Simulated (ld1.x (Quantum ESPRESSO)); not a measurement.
**Pseudopotential generation for Ac: PAW, PBE**

Aim: build the potential from the settings below, then test how well it stands in for the atom: other configurations, scattering, ghost states and the plane-wave cutoff that it needs.

The numbers are computed with ld1.x (Quantum ESPRESSO) 7.5 (PBE, scalar-relativistic, spin-unpolarised reference atom).

### Step 1. The atom and the settings

The settings as typed:

* element: actinium (Ac, Z = 89)
* type: PAW
* frozen core: [Xe] 4f14 5d10
* valence charge: 11
* reference configuration: 5f0 6s2 6p6 6d1 7s1 7p0 (charge +1)
* partial waves: 6s (bound): rcut 2.00, rcutus 3.30 bohr; 7s (bound): rcut 2.00, rcutus 3.30 bohr; 6p (bound): rcut 3.05, rcutus 3.80 bohr; 7p (bound, empty): rcut 3.05, rcutus 3.80 bohr; 6d (bound): rcut 1.95, rcutus 2.60 bohr; 6d channel at 0.8 Ry: rcut 1.95, rcutus 2.60 bohr; 5f (bound, empty): rcut 2.35, rcutus 2.60 bohr; 5f channel at 1.7 Ry: rcut 2.35, rcutus 2.60 bohr
* local potential: all-electron potential smoothed inside 3.70 bohr (lloc = -1)
* core correction: Bessel-smoothed model core, default radius (core density twice the valence density)
* augmentation charge: BESSEL, radius 1.65 bohr

The outer shells as boxes (Hund's rule for the drawing; the calculation is spin-unpolarised):

```
[Xe] core
4f [↑↓][↑↓][↑↓][↑↓][↑↓][↑↓][↑↓]
5d [↑↓][↑↓][↑↓][↑↓][↑↓]
5f [  ][  ][  ][  ][  ][  ][  ]
6s [↑↓]
6p [↑↓][↑↓][↑↓]
6d [↑ ][  ][  ][  ][  ]
7s [↑ ]
7p [  ][  ][  ]
```

An earlier all-electron run gives the scale for the radii.

All-electron outer shells of the reference configuration (PBE, scalar-relativistic, ld1.x):

```tsv
shell	level (eV)	outermost node (bohr)	outermost maximum (bohr)
5p	-180.95	0.43	0.75
5d	-85.94	0.45	0.86
6s	-46.37	0.84	1.45
6p	-25.87	0.95	1.75
7s	-8.67	1.89	3.57
6d	-7.45	1.17	2.55
5f	-5.60	0.47	1.25
7p	-5.14	2.36	4.71
```

### Step 2. Generating the potential

The input, Ac.in:

```
 &input
   title='Ac', zed=89., rel=1, dft='PBE', iswitch=3,
   config='[Rn] 5f0 6d1 7s1 7p0',
   nld=4, rlderiv=4.10, eminld=-5.0, emaxld=5.0, deld=0.02
 /
 &inputp
   pseudotype=3, lpaw=.true., tm=.true., lloc=-1, rcloc=3.70,
   nlcc=.true., new_core_ps=.true.,
   which_augfun='BESSEL', rmatch_augfun=1.65,
   file_pseudopw='Ac.UPF', file_wfcaegen='ae.wfc', file_wfcncgen='nc.wfc', file_beta='beta', file_chi='chi', file_wfcusgen='us.wfc'
 /
8
6S  1  0   2.00   0.00  2.00  3.30  0.0
7S  2  0   1.00   0.00  2.00  3.30  0.0
6P  2  1   6.00   0.00  3.05  3.80  0.0
7P  3  1   0.00   0.00  3.05  3.80  0.0
6D  3  2   1.00   0.00  1.95  2.60  0.0
6D  3  2   0.00   0.80  1.95  2.60  0.0
5F  4  3   0.00   0.00  2.35  2.60  0.0
5F  4  3   0.00   1.70  2.35  2.60  0.0
 &test
   configts(1)='5f0 6s2 6p6 6d1 7s1 7p0'
 /
```

Command:

```
$ ld1.x < Ac.in > Ac.out
```

Output in Ac.out (without the banner and most projector matrices):

```text
     Program LD1 v.7.5
     --------------------------- All-electron run ----------------------------

     Ac
     scalar relativistic calculation

     atomic number is 89.00
     dft =PBE   lsd =0 sic =0 latt =0  beta=0.20 tr2=1.0E-14
     Exchange-correlation= PBE
                           (   1   4   3   4   0   0   0)
     mesh =1289 r(mesh) = 100.62127 a.u. xmin = -7.00 dx = 0.01250
     1 Ry =  13.60569312 eV, c = 137.03599908

     n l     nl                  e(Ry)          e(Ha)          e(eV)
     1 0     1S 1( 2.00)     -7873.9469     -3936.9734   -107130.5050
     2 0     2S 1( 2.00)     -1453.9216      -726.9608    -19781.6110
     2 1     2P 1( 6.00)     -1220.3546      -610.1773    -16603.7697
     3 0     3S 1( 2.00)      -362.8824      -181.4412     -4937.2672
     3 1     3P 1( 6.00)      -297.5054      -148.7527     -4047.7677
     4 0     4S 1( 2.00)       -90.4910       -45.2455     -1231.1922
     4 1     4P 1( 6.00)       -69.1188       -34.5594      -940.4088
     3 2     3D 1(10.00)      -238.0506      -119.0253     -3238.8430
     5 0     5S 1( 2.00)       -19.7421        -9.8711      -268.6052
     5 1     5P 1( 6.00)       -13.2996        -6.6498      -180.9506
     4 2     4D 1(10.00)       -46.6771       -23.3385      -635.0741
     6 0     6S 1( 2.00)        -3.4081        -1.7041       -46.3699
     5 2     5D 1(10.00)        -6.3162        -3.1581       -85.9369
     4 3     4F 1(14.00)       -22.5339       -11.2670      -306.5896
     6 1     6P 1( 6.00)        -1.9017        -0.9508       -25.8735
     5 3     5F 1( 0.00)        -0.4113        -0.2056        -5.5956
     6 2     6D 1( 1.00)        -0.5474        -0.2737        -7.4472
     7 0     7S 1( 1.00)        -0.6374        -0.3187        -8.6719
     7 1     7P 1( 0.00)        -0.3779        -0.1889        -5.1411

     final scf error:  2.8E-15 reached in  31 iterations

     Etot =  -51407.302174 Ry,  -25703.651087 Ha, -699431.977666 eV

     Ekin =   59734.904844 Ry,   29867.452422 Ha,  812734.784038 eV
     Encl = -129486.194831 Ry,  -64743.097415 Ha,-1761749.430532 eV
     Eh   =   19233.290996 Ry,    9616.645498 Ha,  261682.255032 eV
     Exc  =    -889.303183 Ry,    -444.651592 Ha,  -12099.586204 eV

     normalization and overlap integrals

     s(1S/1S) =  1.000000  <r> =   0.0143  <r2> =    0.0003  r(max) =   0.0086
     s(2S/2S) =  1.000000  <r> =   0.0602  <r2> =    0.0043  r(max) =   0.0510
     s(2P/2P) =  1.000000  <r> =   0.0556  <r2> =    0.0038  r(max) =   0.0428
     s(3S/3S) =  1.000000  <r> =   0.1552  <r2> =    0.0276  r(max) =   0.1439
     s(3P/3P) =  1.000000  <r> =   0.1588  <r2> =    0.0293  r(max) =   0.1457
     s(4S/4S) =  1.000000  <r> =   0.3376  <r2> =    0.1286  r(max) =   0.3203
     s(4P/4P) =  1.000000  <r> =   0.3625  <r2> =    0.1492  r(max) =   0.3409
     s(3D/3D) =  1.000000  <r> =   0.1442  <r2> =    0.0243  r(max) =   0.1193
     s(5S/5S) =  1.000000  <r> =   0.7139  <r2> =    0.5696  r(max) =   0.6780
     s(5P/5P) =  1.000000  <r> =   0.8046  <r2> =    0.7266  r(max) =   0.7493
     s(4D/4D) =  1.000000  <r> =   0.3773  <r2> =    0.1639  r(max) =   0.3452
     s(6S/6S) =  1.000000  <r> =   1.5989  <r2> =    2.8549  r(max) =   1.4533
     s(5D/5D) =  1.000000  <r> =   0.9606  <r2> =    1.0492  r(max) =   0.8597
     s(4F/4F) =  1.000000  <r> =   0.3787  <r2> =    0.1688  r(max) =   0.3009
     s(6P/6P) =  1.000000  <r> =   1.9681  <r2> =    4.3548  r(max) =   1.7531
     s(5F/5F) =  1.000000  <r> =   1.9274  <r2> =    4.8450  r(max) =   1.2509
     s(6D/6D) =  1.000000  <r> =   3.1907  <r2> =   11.7943  r(max) =   2.5507
     s(7S/7S) =  1.000000  <r> =   4.0105  <r2> =   17.9794  r(max) =   3.5746
     s(7P/7P) =  1.000000  <r> =   5.2970  <r2> =   31.3655  r(max) =   4.7061

     ------------------------ End of All-electron run ------------------------

     --------------------- Generating PAW atomic setup --------------------

      Generating local potential from pseudized AE potential:
      Matching radius rcloc =   3.7000

      Local pseudo, rcloc= 3.711 Estimated cut-off energy=     1.69 Ry

      Computing core charge for nlcc:

       r > 1.30 : true rho core
      Core charge pseudized with two Bessel functions
      Integrated core pseudo-charge :  24.31
      Wfc-us  6S rcutus= 3.275  Estimated cut-off energy=     5.54 Ry
      Wfc-us  7S rcutus= 3.275  Estimated cut-off energy=    11.30 Ry
      Wfc-us  6P rcutus= 3.805  Estimated cut-off energy=     6.19 Ry
      Wfc-us  7P rcutus= 3.805  Estimated cut-off energy=    11.62 Ry
      Wfc-us  6D rcutus= 2.615  Estimated cut-off energy=    16.24 Ry
      Wfc-us  6D rcutus= 2.615  Estimated cut-off energy=    19.74 Ry
      Wfc-us  5F rcutus= 2.615  Estimated cut-off energy=    23.14 Ry
      Wfc-us  5F rcutus= 2.615  Estimated cut-off energy=    21.17 Ry

     Required augmentation: BESSEL   radius:    1.650000
     Suggested rho cutoff for augmentation:  55.60 Ry

     Estimated PAW energy = -936.996633 Ryd

     The PAW screened D coefficients
    -1.63952     0.96556     0.00000     0.00000     0.00000     0.00000
     0.00000     0.00000
     0.96556     0.72393     0.00000     0.00000     0.00000     0.00000
     0.00000     0.00000
     0.00000     0.00000    -1.33631     0.28220     0.00000     0.00000
     0.00000     0.00000
     0.00000     0.00000     0.28220    -0.07177     0.00000     0.00000
     0.00000     0.00000
     0.00000     0.00000     0.00000     0.00000    -0.19059    -0.18061
     0.00000     0.00000
     0.00000     0.00000     0.00000     0.00000    -0.18061    -0.18567
     0.00000     0.00000
     0.00000     0.00000     0.00000     0.00000     0.00000     0.00000
    -1.23298     0.11705
     0.00000     0.00000     0.00000     0.00000     0.00000     0.00000
     0.11705     0.30133

     The PAW descreened D coefficients (US)
     0.39066    -0.78797     0.00000     0.00000     0.00000     0.00000
     0.00000     0.00000
    -0.78797    -2.02307     0.00000     0.00000     0.00000     0.00000
     0.00000     0.00000
     0.00000     0.00000     1.88266    -1.34999     0.00000     0.00000
     0.00000     0.00000
     0.00000     0.00000    -1.34999    -3.51557     0.00000     0.00000
     0.00000     0.00000
     0.00000     0.00000     0.00000     0.00000    -0.22006    -0.20622
     0.00000     0.00000
     0.00000     0.00000     0.00000     0.00000    -0.20622    -0.20903
     0.00000     0.00000
     0.00000     0.00000     0.00000     0.00000     0.00000     0.00000
     1.53926     1.79854
     0.00000     0.00000     0.00000     0.00000     0.00000     0.00000
     1.79854     1.17472

     ------------------- End of pseudopotential generation -------------------

     [... the all-electron block is printed once more ...]


     Computing logarithmic derivative in   4.07607
     Computing logarithmic derivative in   4.07607
     Computing the partial wave expansion
     R is outside the sphere for l=    0 j= 0.00
     R is outside the sphere for l=    0 j= 0.00
     R is outside the sphere for l=    1 j= 0.00
     R is outside the sphere for l=    1 j= 0.00
     R is outside the sphere for l=    2 j= 0.00
     R is outside the sphere for l=    2 j= 0.00
     R is outside the sphere for l=    3 j= 0.00
     R is outside the sphere for l=    3 j= 0.00

     ---------------------- Testing the pseudopotential ----------------------

     Ac
     scalar relativistic calculation

     atomic number is 89.00   valence charge is 11.00
     dft = SLA  PW   PBX  PBC   lsd =0 sic =0 latt =0  beta=0.20 tr2=1.0E-14
     mesh =1289 r(mesh) = 100.62127 xmin = -7.00 dx = 0.01250

     n l     nl             e AE (Ry)        e PS (Ry)    De AE-PS (Ry)
     4 3     5F   1( 0.00)       -0.41127       -0.41123       -0.00004
     1 0     6S   1( 2.00)       -3.40813       -3.40808       -0.00004
     2 1     6P   1( 6.00)       -1.90167       -1.90163       -0.00004
     3 2     6D   1( 1.00)       -0.54736       -0.54735       -0.00001
     2 0     7S   1( 1.00)       -0.63738       -0.63737       -0.00000
     3 1     7P   1( 0.00)       -0.37786       -0.37787        0.00001

     eps = 7.4E-15  iter = 10

     Etot =  -51407.302174 Ry,  -25703.651087 Ha, -699431.977666 eV
     Etotps =  -936.996630 Ry,    -468.498315 Ha,  -12748.488603 eV

     Ekin =     121.341442 Ry,      60.670721 Ha,    1650.934424 eV
     Encl =    -210.591808 Ry,    -105.295904 Ha,   -2865.247508 eV
     Ehrt =      41.557063 Ry,      20.778532 Ha,     565.412652 eV
     Ecxc =    -889.303328 Ry,    -444.651664 Ha,  -12099.588171 eV
     (Ecc =     -60.134249 Ry,     -30.067124 Ha,    -818.168138 eV)

     ---------------------- End of pseudopotential test ----------------------
```

Wall time 1.5 s (1 thread of Neoverse-V2, shared host). This counts the later configuration tests of the new file too.

All-electron and pseudo partial waves u(r) = r·R(r), from the program's wave files:

| r (bohr) | 7p AE | 7p PS |
| --- | --- | --- |
| 0.190 | 0.0215 | 0.0356 |
| 0.380 | 0.0333 | 0.1363 |
| 0.570 | -0.1373 | 0.2854 |
| 0.760 | -0.1145 | 0.4580 |
| 0.950 | 0.0156 | 0.6258 |
| 1.140 | 0.1433 | 0.7616 |
| 1.330 | 0.2230 | 0.8441 |
| 1.520 | 0.2489 | 0.8608 |
| 1.710 | 0.2306 | 0.8100 |
| 1.900 | 0.1809 | 0.6995 |
| 2.090 | 0.1123 | 0.5455 |
| 2.280 | 0.0341 | 0.3679 |
| 2.470 | -0.0464 | 0.1875 |
| 2.660 | -0.1246 | 0.0215 |
| 2.850 | -0.1975 | -0.1189 |
| 3.040 | -0.2633 | -0.2289 |
| 3.230 | -0.3211 | -0.3102 |
| 3.420 | -0.3705 | -0.3686 |
| 3.610 | -0.4116 | -0.4116 |
| 3.800 | -0.4447 | -0.4447 |
| 3.990 | -0.4702 | -0.4702 |
| 4.180 | -0.4886 | -0.4886 |
| 4.370 | -0.5007 | -0.5007 |
| 4.560 | -0.5070 | -0.5070 |
| 4.750 | -0.5083 | -0.5083 |
| 4.940 | -0.5052 | -0.5052 |

### Step 3. Configuration tests

The input, Ac.test.in:

```
 &input
   title='Ac', zed=89., rel=1, dft='PBE', iswitch=2,
   config='[Rn] 5f0 6d1 7s1 7p0'
 /
 &test
   file_pseudo='Ac.UPF', nconf=8,
   configts(1)='5f0 6s2 6p6 6d1 7s1 7p0',
   configts(2)='5f0 6s2 6p6 6d1 7s2 7p0',
   configts(3)='5f0 6s2 6p6 6d1 7s0 7p0',
   configts(4)='5f0 6s2 6p6 6d0 7s0 7p0',
   configts(5)='5f0 6s2 6p6 6d1.5 7s1.5 7p0',
   configts(6)='5f0 6s2 6p6 6d1 7s1.5 7p0',
   configts(7)='5f0 6s2 6p6 6d2 7s1 7p0',
   configts(8)='5f0 6s2 6p6 6d2 7s0 7p0'
 /
```

Command:

```
$ ld1.x < Ac.test.in > Ac.test.out
```

Ac.test.out, the pseudopotential blocks:

```text
     ---------------------- Testing the pseudopotential ----------------------

     Ac
     scalar relativistic calculation

     atomic number is 89.00   valence charge is 11.00
     dft =SLA  PW   PBX  PBC   lsd =0 sic =0 latt =0  beta=0.20 tr2=1.0E-14
     mesh =1289 r(mesh) = 100.62127 xmin = -7.00 dx = 0.01250

     n l     nl             e AE (Ry)        e PS (Ry)    De AE-PS (Ry)
     4 3     5F   1( 0.00)       -0.41127       -0.41123       -0.00004
     1 0     6S   1( 2.00)       -3.40813       -3.40808       -0.00004
     2 1     6P   1( 6.00)       -1.90167       -1.90163       -0.00004
     3 2     6D   1( 1.00)       -0.54736       -0.54735       -0.00001
     2 0     7S   1( 1.00)       -0.63738       -0.63737       -0.00000
     3 1     7P   1( 0.00)       -0.37786       -0.37787        0.00001

     eps = 7.4E-15  iter = 10

     Etot =  -51407.302175 Ry,  -25703.651087 Ha, -699431.977668 eV
     Etotps =  -936.996630 Ry,    -468.498315 Ha,  -12748.488603 eV

     Ekin =     121.341442 Ry,      60.670721 Ha,    1650.934424 eV
     Encl =    -210.591808 Ry,    -105.295904 Ha,   -2865.247508 eV
     Ehrt =      41.557063 Ry,      20.778532 Ha,     565.412652 eV
     Ecxc =    -889.303328 Ry,    -444.651664 Ha,  -12099.588170 eV
     (Ecc =     -60.134249 Ry,     -30.067124 Ha,    -818.168138 eV)

     ---------------------- End of pseudopotential test ----------------------
```

7 tests gave no usable energy difference (5f0 6s2 6p6 6d1 7s2 7p0; 5f0 6s2 6p6 6d1 7s0 7p0; 5f0 6s2 6p6 6d0 7s0 7p0; 5f0 6s2 6p6 6d1.5 7s1.5 7p0; others); the test run stopped with "negative rho".

### Step 4. Does it scatter like the atom?

Taken from the files of the generation run. The phase is arctan(r·u′/u) with u = r·R, unwrapped, with energies in Ry. A pole is an energy at which the radial function vanishes at the test radius. The pseudo phase is shifted by a multiple of π to meet the all-electron one at the reference energy. Levels narrower than the energy grid can be missing from the poles. The last column is the largest difference on the grid between −1 and +1 Ry.

```tsv
channel	radius (bohr)	reference (Ry)	poles AE	poles PS	window around the reference with phases within 0.05 rad (Ry)	largest difference near zero (rad)
s	4.08	-0.64	-3.41, 0.24, 4.28	-3.41, 0.18, 2.58	below 0.7	0.149
p	4.08	-0.38	-1.86, 1.20	-1.86, 0.73	below -0.1	0.137
d	4.08	-0.55	-0.22, 2.79	-0.22, 2.78	below 4.5	0.000
f	4.08	-0.41	-0.35, 1.72	-0.35, 1.72	below 0.1	0.216
```

Phases (rad) along the scan:

| E (Ry) | f AE | f PS | d AE | d PS |
| --- | --- | --- | --- | --- |
| -5.00 | 1.460 | 1.460 | 1.455 | 1.455 |
| -4.48 | 1.453 | 1.454 | 1.447 | 1.447 |
| -3.96 | 1.446 | 1.446 | 1.438 | 1.438 |
| -3.44 | 1.436 | 1.437 | 1.426 | 1.426 |
| -2.92 | 1.424 | 1.425 | 1.411 | 1.411 |
| -2.40 | 1.408 | 1.410 | 1.389 | 1.389 |
| -1.88 | 1.386 | 1.388 | 1.353 | 1.353 |
| -1.36 | 1.349 | 1.353 | 1.280 | 1.280 |
| -0.84 | 1.267 | 1.275 | 0.923 | 0.923 |
| -0.32 | -1.650 | -1.641 | -1.494 | -1.494 |
| 0.20 | -2.114 | -2.051 | -1.752 | -1.752 |
| 0.72 | -3.960 | -3.783 | -2.072 | -2.072 |
| 1.24 | -4.576 | -4.568 | -3.911 | -3.911 |
| 1.76 | -4.720 | -4.720 | -4.516 | -4.516 |
| 2.28 | -4.821 | -4.811 | -4.647 | -4.647 |
| 2.80 | -5.004 | -4.919 | -4.714 | -4.715 |
| 3.32 | -6.561 | -5.174 | -4.768 | -4.770 |
| 3.84 | -7.627 | -6.523 | -4.833 | -4.839 |
| 4.36 | -7.765 | -7.477 | -4.969 | -4.997 |
| 4.88 | -7.825 | -7.662 | -5.867 | -6.386 |

### Step 5. Plane-wave convergence, by spherical Bessel functions

A separate test, outside the generator: the pseudo-atom's Hamiltonian at the reference potential is diagonalised in spherical Bessel functions j_l(qr) that vanish at 20 bohr, with q² up to the cutoff.

All-electron valence levels (Ry): 6s -3.4081, 7s -0.6374, 6p -1.9017, 7p -0.3779, 6d -0.5474, 5f -0.4113. The lowest levels of each channel (Ry) by cutoff; the last column sums, over occupied levels, occupation times the distance from the level at 400 Ry. A positive value at high cutoff is not a bound level.

| cutoff (Ry) | s #1 | s #2 | p #1 | p #2 | d #1 | f #1 | Σ f·Δε (mRy) |
| --- | --- | --- | --- | --- | --- | --- | --- |
| 8 | -3.4079 | -0.6337 | -1.9015 | -0.3698 | -0.5395 | -0.1298 | 13.2 |
| 10 | -3.4081 | -0.6370 | -1.9016 | -0.3771 | -0.5448 | -0.2693 | 3.5 |
| 12 | -3.4081 | -0.6371 | -1.9017 | -0.3773 | -0.5467 | -0.3412 | 1.3 |
| 15 | -3.4081 | -0.6373 | -1.9017 | -0.3778 | -0.5473 | -0.3983 | 0.4 |
| 18 | -3.4081 | -0.6374 | -1.9017 | -0.3779 | -0.5474 | -0.4094 | 0.2 |
| 21 | -3.4081 | -0.6374 | -1.9017 | -0.3779 | -0.5474 | -0.4108 | 0.2 |
| 400 | -3.4081 | -0.6375 | -1.9017 | -0.3779 | -0.5474 | -0.4113 | 0.0 |

The sum stays within 10 mRy from 10 Ry and within 1 mRy from 15 Ry. The sum leaves out empty levels, which can need more. Ghost test: no level below the all-electron spectrum of its channel (s, p, d, f tested).

### Step 6. Summary of results

```
                                                quantity                        value
               cutoffs for 10 and 1 mRy, occupied levels              10 Ry and 15 Ry
                                            bound ghosts                   none found
                                     configuration tests  no usable energy difference
largest phase difference near zero energy, channels read                    0.216 rad
         lowest eigenvalue of the overlap (Bessel basis)                    0.094 (p)
```

In words: The test run broke off, so later configurations gave nothing; no test gave an energy difference. The potential is soft on the atom at that tolerance: the looser tolerance needs 10 Ry. That counts occupied waves only; other projectors can need more. The Bessel-basis test finds no level below the valence levels. In the p channel the atom's pole at 1.20 Ry sits lower, at 0.73 Ry, in the pseudo curve.
